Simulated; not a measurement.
**Alloy of ZnSiP2 and MgSiP2 (13 of 16 Zn sites exchanged), 64 atoms**

Wanted: the relaxed alloy cell and its gap (PBEsol, HSE06 and r²SCAN).

Program: an electronic-structure code, PAW, plane waves. These are calculated values, not measurements.

### Step 1. The system as built

64 atoms (13 Mg, 3 Zn, 16 Si, 32 P); a = 11.321 Å, b = 11.321 Å, c = 10.151 Å, α = 90.00°, β = 90.00°, γ = 90.00°. All atoms were shaken off their sites by about 0.02 Å along each axis.

Plan of the steps: (2) PBEsol cell relaxation at the single k point (¼, ¼, ¼), on 1 × NVIDIA GB300 Max-Q with 8 threads of Arm Neoverse-V2; (3) HSE06 single point at the Γ point alone, on 1 × NVIDIA GB300 Max-Q with 8 threads of Arm Neoverse-V2; (4) r²SCAN single point at the Γ point alone, on 1 × NVIDIA GB300 Max-Q with 8 threads of Arm Neoverse-V2.

### Step 2. Relaxing cell and atoms with PBEsol

The input, in.yaml:

```yaml
crystal:
  lattice:
    - [11.321262, -0.000067, -0.000014]
    - [-0.000067, 11.321262, -0.000014]
    - [-0.000012, -0.000012, 10.151181]
  atoms:
    - { symbol: Mg, position: [0.001703, 0.998370, 0.002395] }
    - { symbol: Mg, position: [0.000445, 0.500394, 0.002184] }
    - { symbol: Mg, position: [0.500611, 0.000220, 0.996037] }
    - { symbol: Mg, position: [0.500177, 0.498453, 0.999523] }
    - { symbol: Mg, position: [0.999495, 0.250022, 0.253813] }
    - { symbol: Mg, position: [0.999647, 0.750790, 0.252612] }
    - { symbol: Mg, position: [0.502868, 0.252808, 0.248472] }
    - { symbol: Mg, position: [0.250621, 0.001838, 0.745523] }
    - { symbol: Mg, position: [0.251720, 0.499875, 0.750124] }
    - { symbol: Mg, position: [0.749996, 0.995510, 0.750830] }
    - { symbol: Mg, position: [0.749241, 0.497243, 0.752487] }
    - { symbol: Mg, position: [0.249925, 0.748403, 0.500173] }
    - { symbol: Mg, position: [0.751300, 0.254296, 0.497506] }
    - { symbol: Zn, position: [0.503339, 0.751575, 0.248800] }
    - { symbol: Zn, position: [0.248727, 0.250966, 0.499997] }
    - { symbol: Zn, position: [0.751243, 0.748752, 0.500478] }
    - { symbol: Si, position: [0.998725, 0.999290, 0.500607] }
    - { symbol: Si, position: [0.000029, 0.501922, 0.498949] }
    - { symbol: Si, position: [0.500464, 0.000330, 0.499540] }
    - { symbol: Si, position: [0.501046, 0.499309, 0.499050] }
    - { symbol: Si, position: [0.249970, 0.999126, 0.253193] }
    - { symbol: Si, position: [0.251768, 0.500348, 0.249700] }
    - { symbol: Si, position: [0.749272, 0.000912, 0.247105] }
    - { symbol: Si, position: [0.747488, 0.497788, 0.247388] }
    - { symbol: Si, position: [0.247918, 0.249625, 0.997231] }
    - { symbol: Si, position: [0.248384, 0.751266, 0.999576] }
    - { symbol: Si, position: [0.751322, 0.250323, 0.998529] }
    - { symbol: Si, position: [0.752454, 0.747752, 0.996016] }
    - { symbol: Si, position: [0.999114, 0.252626, 0.751318] }
    - { symbol: Si, position: [0.000175, 0.751109, 0.754718] }
    - { symbol: Si, position: [0.500211, 0.251209, 0.752898] }
    - { symbol: Si, position: [0.498676, 0.750718, 0.746563] }
    - { symbol: P, position: [0.143267, 0.122660, 0.124668] }
    - { symbol: P, position: [0.144795, 0.627097, 0.128271] }
    - { symbol: P, position: [0.644845, 0.127359, 0.123614] }
    - { symbol: P, position: [0.642968, 0.625774, 0.126327] }
    - { symbol: P, position: [0.104453, 0.123267, 0.622240] }
    - { symbol: P, position: [0.106608, 0.624556, 0.627604] }
    - { symbol: P, position: [0.604201, 0.123491, 0.625654] }
    - { symbol: P, position: [0.608391, 0.624985, 0.625274] }
    - { symbol: P, position: [0.358070, 0.376003, 0.126245] }
    - { symbol: P, position: [0.353980, 0.875574, 0.125040] }
    - { symbol: P, position: [0.855271, 0.372363, 0.125745] }
    - { symbol: P, position: [0.853858, 0.872852, 0.124910] }
    - { symbol: P, position: [0.374694, 0.106235, 0.374064] }
    - { symbol: P, position: [0.375875, 0.604482, 0.375463] }
    - { symbol: P, position: [0.873262, 0.109214, 0.373893] }
    - { symbol: P, position: [0.876454, 0.606393, 0.374858] }
    - { symbol: P, position: [0.121359, 0.394493, 0.374724] }
    - { symbol: P, position: [0.127473, 0.890097, 0.372994] }
    - { symbol: P, position: [0.625863, 0.393211, 0.373715] }
    - { symbol: P, position: [0.624343, 0.893763, 0.376213] }
    - { symbol: P, position: [0.126032, 0.355454, 0.874240] }
    - { symbol: P, position: [0.126313, 0.854850, 0.872105] }
    - { symbol: P, position: [0.627671, 0.357148, 0.875076] }
    - { symbol: P, position: [0.626059, 0.854268, 0.873623] }
    - { symbol: P, position: [0.395877, 0.375762, 0.625634] }
    - { symbol: P, position: [0.395484, 0.876583, 0.624314] }
    - { symbol: P, position: [0.895807, 0.372304, 0.624494] }
    - { symbol: P, position: [0.893958, 0.873500, 0.622415] }
    - { symbol: P, position: [0.373058, 0.147714, 0.874497] }
    - { symbol: P, position: [0.374555, 0.642388, 0.877147] }
    - { symbol: P, position: [0.875003, 0.142431, 0.871828] }
    - { symbol: P, position: [0.872678, 0.642332, 0.872095] }
  symmetry: { detect: false }
kpoints:
  mp_grid: { grid: [1, 1, 1], shift: [0.25, 0.25, 0.25] }
hamiltonian:
  xc: pbesol
scf:
  occupations: { method: fermi_dirac, width: 0.01 }
relax:
  f_tol: 0.03
  max_steps: 80
  escape_saddle: false
  adjacent_minimum: "off"
  cell: { fix: [alpha, beta, gamma] }
output:
  forces: true
  eigenvalues: true
  populations: true
```

Command:

```sh
> dft run in.yaml --threads 8 --pin off --max-ram 118750MiB --runs-dir r --events-out ev --progress --plain --backend cuda --devices 0,
```

The log of this run was not kept. Its report gave:

| item | value |
| --- | --- |
| plane waves | 25503 |
| k points | 1 |
| bands | 259 |
| electrons | 390 |
| SCF iterations of the last step | 6 |
| free energy (eV) | -68349.3177 |
| E at zero smearing (eV) | -68349.3177 |
| Fermi energy (eV) | 6.314 |
| largest force (eV/Å) | 0.026 on atom 25 |
| pressure (GPa) | 0.00 |

It took 8.3 s on 1 × NVIDIA GB300 Max-Q with 8 threads of Arm Neoverse-V2, shared host; peak host memory 2.1 GiB.

Recorded steps of the relaxation (solves on a freshly chosen basis count as rows, and their energies jump a little):

| accepted step | energy change (eV) | largest force component (eV/Å) | SCF cycles | pressure (GPa) |
| --- | --- | --- | --- | --- |
| 1 | 0.000 | 1.003 | 9 | 0.30 |
| 2 | -0.748 | 0.497 | 7 | -0.03 |
| 3 | -0.837 | 0.054 | 6 | -0.05 |
| 4 | -0.839 | 0.033 | 6 | 0.02 |
| 5 | -0.839 | 0.023 | 6 | 0.00 |
| 6 | -0.840 | 0.023 | 6 | 0.00 |

Largest shifts, less the median shift:

| atom | shift (Å) | dx | dy | dz |
| --- | --- | --- | --- | --- |
| P42 | 0.135 | 0.100 | -0.066 | 0.063 |
| P49 | 0.126 | 0.118 | -0.009 | 0.044 |
| P46 | 0.122 | 0.063 | 0.086 | -0.061 |
| P52 | 0.116 | -0.008 | -0.115 | -0.010 |
| P57 | 0.107 | -0.049 | -0.035 | -0.089 |
| P37 | 0.105 | 0.059 | 0.072 | -0.048 |
| Si24 | 0.103 | 0.001 | 0.094 | 0.042 |
| P48 | 0.099 | -0.063 | 0.045 | 0.062 |

|  | before | after | change |
| --- | --- | --- | --- |
| a (Å) | 11.321 | 11.273 | -0.42 % |
| b (Å) | 11.321 | 11.277 | -0.39 % |
| c (Å) | 10.151 | 10.253 | +1.00 % |
| volume (Å³/atom) | 20.329 | 20.367 | +0.18 % |

Bonds in the relaxed cell, counted within a distance cut:

| pair | count | mean (Å) | spread (Å) | least | most |
| --- | --- | --- | --- | --- | --- |
| Mg–P | 52 | 2.520 | 0.009 | 2.507 | 2.553 |
| P–Si | 64 | 2.252 | 0.013 | 2.232 | 2.284 |
| P–Zn | 12 | 2.417 | 0.014 | 2.394 | 2.431 |

Spacing of the frontier levels at the single k point (¼, ¼, ¼): 1.83 eV (5.399 to 7.230 eV).

### Step 3. HSE06 on the final geometry

The input, in.yaml:

```yaml
crystal:
  lattice:
    - [11.273413, -0.000067, -0.000014]
    - [-0.000067, 11.277464, -0.000014]
    - [-0.000012, -0.000012, 10.252745]
  atoms:
    - { symbol: Mg, position: [0.000143, 0.999190, 0.001919] }
    - { symbol: Mg, position: [0.999628, 0.499903, 0.000397] }
    - { symbol: Mg, position: [0.499103, 0.999302, 0.999178] }
    - { symbol: Mg, position: [0.500237, 0.500205, 0.000403] }
    - { symbol: Mg, position: [0.001206, 0.249942, 0.250114] }
    - { symbol: Mg, position: [0.999132, 0.748203, 0.250165] }
    - { symbol: Mg, position: [0.499499, 0.248639, 0.252159] }
    - { symbol: Mg, position: [0.248043, 0.000858, 0.748137] }
    - { symbol: Mg, position: [0.249546, 0.497879, 0.749040] }
    - { symbol: Mg, position: [0.750949, 0.999989, 0.749403] }
    - { symbol: Mg, position: [0.749920, 0.499646, 0.747955] }
    - { symbol: Mg, position: [0.250193, 0.748764, 0.500072] }
    - { symbol: Mg, position: [0.750256, 0.248992, 0.498375] }
    - { symbol: Zn, position: [0.501121, 0.750298, 0.251705] }
    - { symbol: Zn, position: [0.250156, 0.250403, 0.499155] }
    - { symbol: Zn, position: [0.749528, 0.751026, 0.500507] }
    - { symbol: Si, position: [0.000269, 0.999984, 0.497482] }
    - { symbol: Si, position: [0.000446, 0.500471, 0.499999] }
    - { symbol: Si, position: [0.499767, 0.997470, 0.499647] }
    - { symbol: Si, position: [0.501055, 0.502990, 0.497301] }
    - { symbol: Si, position: [0.253428, 0.998445, 0.251846] }
    - { symbol: Si, position: [0.254265, 0.501169, 0.250355] }
    - { symbol: Si, position: [0.747172, 0.995067, 0.249769] }
    - { symbol: Si, position: [0.747034, 0.505826, 0.251555] }
    - { symbol: Si, position: [0.251066, 0.249663, 0.000310] }
    - { symbol: Si, position: [0.253272, 0.749650, 0.000761] }
    - { symbol: Si, position: [0.750300, 0.250575, 0.000084] }
    - { symbol: Si, position: [0.747283, 0.750411, 0.000414] }
    - { symbol: Si, position: [0.002464, 0.250404, 0.748058] }
    - { symbol: Si, position: [0.997915, 0.750100, 0.750258] }
    - { symbol: Si, position: [0.498640, 0.249935, 0.746048] }
    - { symbol: Si, position: [0.502080, 0.750313, 0.747991] }
    - { symbol: P, position: [0.148529, 0.122476, 0.125450] }
    - { symbol: P, position: [0.147075, 0.624203, 0.125272] }
    - { symbol: P, position: [0.645144, 0.123937, 0.125687] }
    - { symbol: P, position: [0.637674, 0.631530, 0.129652] }
    - { symbol: P, position: [0.109174, 0.129332, 0.617602] }
    - { symbol: P, position: [0.103831, 0.624677, 0.626328] }
    - { symbol: P, position: [0.604900, 0.123598, 0.623269] }
    - { symbol: P, position: [0.610356, 0.629148, 0.619993] }
    - { symbol: P, position: [0.356294, 0.374163, 0.125084] }
    - { symbol: P, position: [0.362317, 0.869459, 0.131282] }
    - { symbol: P, position: [0.852190, 0.378398, 0.126975] }
    - { symbol: P, position: [0.854025, 0.873331, 0.124213] }
    - { symbol: P, position: [0.371274, 0.107965, 0.381149] }
    - { symbol: P, position: [0.380927, 0.611794, 0.369596] }
    - { symbol: P, position: [0.872746, 0.101856, 0.372476] }
    - { symbol: P, position: [0.870307, 0.610078, 0.380951] }
    - { symbol: P, position: [0.131323, 0.393369, 0.379093] }
    - { symbol: P, position: [0.125485, 0.894362, 0.374114] }
    - { symbol: P, position: [0.625345, 0.396409, 0.374980] }
    - { symbol: P, position: [0.623088, 0.883285, 0.375286] }
    - { symbol: P, position: [0.124919, 0.354264, 0.876561] }
    - { symbol: P, position: [0.125080, 0.854393, 0.875755] }
    - { symbol: P, position: [0.623989, 0.354050, 0.872879] }
    - { symbol: P, position: [0.624864, 0.855722, 0.873767] }
    - { symbol: P, position: [0.390996, 0.372347, 0.617057] }
    - { symbol: P, position: [0.394752, 0.874816, 0.626213] }
    - { symbol: P, position: [0.896100, 0.374276, 0.623879] }
    - { symbol: P, position: [0.891295, 0.871711, 0.619811] }
    - { symbol: P, position: [0.374694, 0.145554, 0.873445] }
    - { symbol: P, position: [0.376353, 0.644578, 0.872321] }
    - { symbol: P, position: [0.877126, 0.146006, 0.875038] }
    - { symbol: P, position: [0.873314, 0.644971, 0.876578] }
kpoints:
  mp_grid: { grid: [1, 1, 1] }
hamiltonian:
  xc: hse06
scf:
  occupations: { method: fermi_dirac, width: 0.01 }
output:
  forces: true
  eigenvalues: true
  populations: true
  eigenstates: { kpoints: [[0, 0, 0]], e_range: [-6.0, 6.0], localisation: true }
```

Command:

```sh
> dft run in.yaml --threads 8 --pin off --max-ram 118750MiB --runs-dir r --events-out ev --progress --plain --backend cuda --devices 0,
```

The log of this run was not kept. Its report gave:

| item | value |
| --- | --- |
| plane waves | 25503 |
| k points | 1 |
| bands | 259 |
| electrons | 390 |
| SCF iterations | 22 |
| outer exchange loops | 3 |
| free energy (eV) | -69374.4243 |
| E at zero smearing (eV) | -69374.4243 |
| Fermi energy (eV) | 6.164 |
| largest force (eV/Å) | 0.449 on atom 52 |

Run time: 19 s. Hardware: 1 × NVIDIA GB300 Max-Q with 8 threads of Arm Neoverse-V2, shared host; peak host memory 3.9 GiB.

Spacing of the frontier levels at the Γ point alone: 1.96 eV (5.183 to 7.146 eV).

The states next to the gap (eigenstates.tsv), from the top filled level:

| level (eV) | spin | filling | atoms sharing it | main element | its share | largest atom |
| --- | --- | --- | --- | --- | --- | --- |
| -0.36 | both | 2.00 | 29.8 | P | 0.75 | – |
| -0.35 | both | 2.00 | 32.6 | P | 0.76 | – |
| -0.35 | both | 2.00 | 35.8 | P | 0.77 | – |
| -0.33 | both | 2.00 | 27.7 | P | 0.77 | – |
| -0.28 | both | 2.00 | 48.7 | P | 0.75 | – |
| -0.27 | both | 2.00 | 48.9 | P | 0.75 | – |
| 0.00 | both | 2.00 | 47.5 | P | 0.77 | – |
| 1.96 | both | 0.00 | 59.7 | P | 0.38 | – |

The largest force by HSE06 is 0.45 eV/Å, on P52: the geometry is not this level's minimum.

### Step 4. r²SCAN single point

in.yaml: that of step 3 with these lines changed.

```diff
@@ -73,3 +73,3 @@
 hamiltonian:
-  xc: hse06
+  xc: r2scan
 scf:
```

Command:

```sh
> dft run in.yaml --threads 8 --pin off --max-ram 118750MiB --runs-dir r --events-out ev --progress --plain --backend cuda --devices 0,
```

The log of this run was not kept. Its report gave:

| item | value |
| --- | --- |
| plane waves | 33123 |
| k points | 1 |
| bands | 259 |
| electrons | 390 |
| SCF iterations | 9 |
| free energy (eV) | -69567.8367 |
| E at zero smearing (eV) | -69567.8367 |
| Fermi energy (eV) | 6.282 |
| largest force (eV/Å) | 0.274 on atom 52 |

Run time: 5.9 s. Hardware: 1 × NVIDIA GB300 Max-Q with 8 threads of Arm Neoverse-V2, shared host; peak host memory 3.7 GiB.

Top filled level 5.511 eV, lowest empty level 7.053 eV: 1.54 eV apart at the Γ point alone.

The states next to the gap (eigenstates.tsv), from the top filled level:

| level (eV) | spin | filling | atoms sharing it | main element | its share | largest atom |
| --- | --- | --- | --- | --- | --- | --- |
| -0.34 | both | 2.00 | 29.6 | P | 0.74 | – |
| -0.33 | both | 2.00 | 29.7 | P | 0.76 | – |
| -0.33 | both | 2.00 | 28.7 | P | 0.76 | – |
| -0.32 | both | 2.00 | 27.2 | P | 0.77 | – |
| -0.27 | both | 2.00 | 46.6 | P | 0.75 | – |
| -0.26 | both | 2.00 | 47.5 | P | 0.75 | – |
| 0.00 | both | 2.00 | 46.8 | P | 0.78 | – |
| 1.54 | both | 0.00 | 59.7 | P | 0.39 | – |

The largest force by r²SCAN is 0.27 eV/Å, on P52: the geometry is not this level's minimum.

### Step 5. Outcome

```
             level         time   k points  top filled to lowest empty (eV)
PBEsol, relaxation  8.3 s (GPU)  (¼, ¼, ¼)                             1.83
             HSE06   19 s (GPU)          Γ                             1.96
            r²SCAN  5.9 s (GPU)          Γ                             1.54
```

| quantity | value |
| --- | --- |
| relaxation | 6 recorded steps, 0.84 eV gained |
| largest shift | 0.14 Å (P42) |
| relaxed cell | a = 11.273 Å, b = 11.277 Å, c = 10.253 Å, α = 90.00°, β = 90.00°, γ = 90.00° |
| mean bonds | Mg–P 2.520, P–Si 2.252, P–Zn 2.417 Å |

The relaxation lowers the energy by 0.84 eV; the largest shift is 0.14 Å (P42), while the volume changes by +0.2 %. The mean lengths of the listed bonds run from P–Si 2.25 Å to Mg–P 2.52 Å. At the same k points, r²SCAN gives a spacing 0.42 eV smaller than the 1.96 eV of HSE06. Rows on different k points differ by sampling as well as by level. Exact exchange costs time: HSE06 ran about 3.2 times as long as r²SCAN on the same kind of device. With one k point the spacing samples only the states that fold onto it, so it can exceed the gap over the zone.
